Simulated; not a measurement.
Debugging harmonic frequencies at the relaxed geometry of CH4O3Si, SMILES O[Si]1(O)CO1 (unnamed code through its Python package).

Script `run_freq.py`:
```python
"""Vibrations of CH4O3Si."""

import dft
import numpy as np


def main() -> None:
    geometry = (
        dft.Crystal.molecule()
        .atom("O", (-0.9808, 0.0724, -1.6222))
        .atom("Si", (0.0492, -0.3192, -0.4856))
        .atom("O", (1.5694, -0.3293, -1.0278))
        .atom("C", (-0.3031, -0.3887, 1.277))
        .atom("O", (-0.0249, 0.8375, 0.6756))
        .atom("H", (-1.3308, 1.0522, -1.5742))
        .atom("H", (2.1454, 0.4513, -0.7562))
        .atom("H", (0.3748, -0.8603, 1.9301))
        .atom("H", (-1.4107, -0.5622, 1.5663))
    )

    calculation = geometry.calculation()
    calculation = calculation.basis(gaussian="def2-SVP")
    calculation = calculation.functional("pbe")
    calculation = calculation.charge(0.5)
    symbols = [site.symbol for site in geometry.cartesian_sites]
    start = np.array([site.position_ang for site in geometry.cartesian_sites], dtype=float)
    def progress(event):
        if event["event"] == "relax_step":
            row = event["data"]
            print(f"step {row['step']:3d}  E = {row['lagrangian_ev']:.6f} eV  max force {row['allowed_force_max_ev_ang']:.4f} eV/A")


    rep = calculation.relax(force_tolerance=0.003, max_steps=30).session().plan().execute(on_event=progress).report
    end = np.array(rep["positions_ang"])

    print("final positions (A) and the move of each atom")
    for symbol, xyz, old in zip(symbols, end, start):
        print(f"{symbol:2s} {xyz[0]:10.5f} {xyz[1]:10.5f} {xyz[2]:10.5f}   {np.linalg.norm(xyz - old):7.4f}")

    # same settings at the minimum
    minimum = dft.Crystal.molecule()
    for symbol, xyz in zip(symbols, end):
        minimum = minimum.atom(symbol, xyz.tolist())
    vibrating = minimum.calculation()
    vibrating = vibrating.basis(gaussian="def2-SVP")
    vibrating = vibrating.functional("pbe")
    vibrating = vibrating.charge(0.5)
    vibrating = vibrating.phonons(temperatures=(298.15, 498.15, 100))
    vib = vibrating.run(threads=1).report["vibrations"]
    sums = vib["harmonic_sums"]
    modes = [m["omega_inv_cm"] for m in sums["modes_at_gamma"] if m["rigid_motion"] == "no"]
    print("frequencies (1/cm):", " ".join(f"{w:.0f}" for w in modes))
    print("imaginary modes:", sum(w < 0 for w in modes), " zero-point energy:", round(sums["zero_point_energy_ev"], 4), "eV")
    print("T (K)   F_vib (eV)   S_vib (meV/K)   C_vib (meV/K)")
    for row in zip(sums["temperatures_k"], sums["vibrational_free_energy_ev"], vib["entropy_ev_per_k"], vib["heat_capacity_ev_per_k"]):
        print(f"{row[0]:6.1f} {row[1]:11.4f} {1000 * row[2]:13.4f} {1000 * row[3]:15.4f}")


if __name__ == "__main__":
    main()
```

```console
$ python run_freq.py
Traceback (most recent call last):
  File "run_freq.py", line 60, in <module>
    main()
    ~~~~^^
  File "run_freq.py", line 33, in main
    rep = calculation.relax(force_tolerance=0.003, max_steps=30).session().plan().execute(on_event=progress).report
          ~~~~~~~~~~~~~~~~~~~~~~~~~~~~~~~~~~~~~~~~~~~~~~~~~~~~~~~~~~~~~~^^
  ...
dft.RefusalError: invalid value for `total_charge`: a molecule in open space takes a whole number
$ echo $?
1
```
(Library frames cut from the traceback.)

Why does it end like this?

The fault: a molecule's charge must be whole. The cap on steps that the faulty run carried goes too. Mended:

Script `run_freq.py`:
```python
"""Vibrations of CH4O3Si."""

import dft
import numpy as np


def main() -> None:
    geometry = (
        dft.Crystal.molecule()
        .atom("O", (-0.9808, 0.0724, -1.6222))
        .atom("Si", (0.0492, -0.3192, -0.4856))
        .atom("O", (1.5694, -0.3293, -1.0278))
        .atom("C", (-0.3031, -0.3887, 1.277))
        .atom("O", (-0.0249, 0.8375, 0.6756))
        .atom("H", (-1.3308, 1.0522, -1.5742))
        .atom("H", (2.1454, 0.4513, -0.7562))
        .atom("H", (0.3748, -0.8603, 1.9301))
        .atom("H", (-1.4107, -0.5622, 1.5663))
    )

    calculation = geometry.calculation()
    calculation = calculation.basis(gaussian="def2-SVP")
    calculation = calculation.functional("pbe")
    symbols = [site.symbol for site in geometry.cartesian_sites]
    start = np.array([site.position_ang for site in geometry.cartesian_sites], dtype=float)
    def progress(event):
        if event["event"] == "relax_step":
            row = event["data"]
            print(f"step {row['step']:3d}  E = {row['lagrangian_ev']:.6f} eV  max force {row['allowed_force_max_ev_ang']:.4f} eV/A")


    rep = calculation.relax(force_tolerance=0.003).session().plan().execute(on_event=progress).report
    end = np.array(rep["positions_ang"])

    print("final positions (A) and the move of each atom")
    for symbol, xyz, old in zip(symbols, end, start):
        print(f"{symbol:2s} {xyz[0]:10.5f} {xyz[1]:10.5f} {xyz[2]:10.5f}   {np.linalg.norm(xyz - old):7.4f}")

    # same settings at the minimum
    minimum = dft.Crystal.molecule()
    for symbol, xyz in zip(symbols, end):
        minimum = minimum.atom(symbol, xyz.tolist())
    vibrating = minimum.calculation()
    vibrating = vibrating.basis(gaussian="def2-SVP")
    vibrating = vibrating.functional("pbe")
    vibrating = vibrating.phonons(temperatures=(298.15, 498.15, 100))
    vib = vibrating.run(threads=1).report["vibrations"]
    sums = vib["harmonic_sums"]
    modes = [m["omega_inv_cm"] for m in sums["modes_at_gamma"] if m["rigid_motion"] == "no"]
    print("frequencies (1/cm):", " ".join(f"{w:.0f}" for w in modes))
    print("imaginary modes:", sum(w < 0 for w in modes), " zero-point energy:", round(sums["zero_point_energy_ev"], 4), "eV")
    print("T (K)   F_vib (eV)   S_vib (meV/K)   C_vib (meV/K)")
    for row in zip(sums["temperatures_k"], sums["vibrational_free_energy_ev"], vib["entropy_ev_per_k"], vib["heat_capacity_ev_per_k"]):
        print(f"{row[0]:6.1f} {row[1]:11.4f} {1000 * row[2]:13.4f} {1000 * row[3]:15.4f}")


if __name__ == "__main__":
    main()
```

After the fix:

```console
$ python run_freq.py
step   1  E = -15101.582947 eV  max force 3.6363 eV/A
step   2  E = -15102.242612 eV  max force 1.6435 eV/A
step   3  E = -15102.481998 eV  max force 0.7388 eV/A
step   4  E = -15102.492542 eV  max force 0.9155 eV/A
step   5  E = -15102.558514 eV  max force 0.6213 eV/A
step   6  E = -15102.526139 eV  max force 1.7440 eV/A
step   7  E = -15102.602672 eV  max force 0.3755 eV/A
step   8  E = -15102.626966 eV  max force 0.1714 eV/A
step   9  E = -15102.638673 eV  max force 0.0234 eV/A
step  10  E = -15102.638891 eV  max force 0.0101 eV/A
step  11  E = -15102.638915 eV  max force 0.0029 eV/A
step  12  E = -15102.638919 eV  max force 0.0036 eV/A
step  13  E = -15102.638921 eV  max force 0.0086 eV/A
step  14  E = -15102.638927 eV  max force 0.0039 eV/A
step  15  E = -15102.638931 eV  max force 0.0032 eV/A
step  16  E = -15102.638932 eV  max force 0.0032 eV/A
step  17  E = -15102.638933 eV  max force 0.0012 eV/A
final positions (A) and the move of each atom
O    -0.87650    0.32121   -1.77224    0.3087
Si    0.13921    0.10807   -0.48221    0.4367
O     1.61848   -0.09255   -1.19822    0.2958
C    -0.33403   -0.41581    1.19616    0.0907
O    -0.02117    1.05210    0.89649    0.3080
H    -1.79034    0.54677   -1.52682    0.6848
H     2.36136   -0.13947   -0.57204    0.6554
H     0.37599   -0.85957    1.92353    0.0067
H    -1.38449   -0.56706    1.51834    0.0549
frequencies (1/cm): 61 232 275 280 312 328 607 696 711 779 812 847 981 1041 1045 1099 1400 2989 3064 3779 3779
imaginary modes: 0  zero-point energy: 1.5571 eV
T (K)   F_vib (eV)   S_vib (meV/K)   C_vib (meV/K)
 298.1      1.4783        0.6067          0.7142
 398.1      1.4058        0.8412          0.9074
 498.1      1.3106        1.0606          1.0488
```

Notes:
- Total energies depend on the basis set; only differences at equal settings carry meaning.
- The frequencies are harmonic and unscaled, in a modest basis. The result belongs to the one conformer reached from this start, and soft torsions count as harmonic oscillators.
- Hardware and time: 110 s on 1 thread of Intel(R) Xeon(R) 6975P-C (Granite Rapids), on a shared host, peak memory 0.21 GiB.

(A comment or docstring line of the script was reworded after the run, the code is as it ran; lines on the test bed's own set-up are left out of the output.)
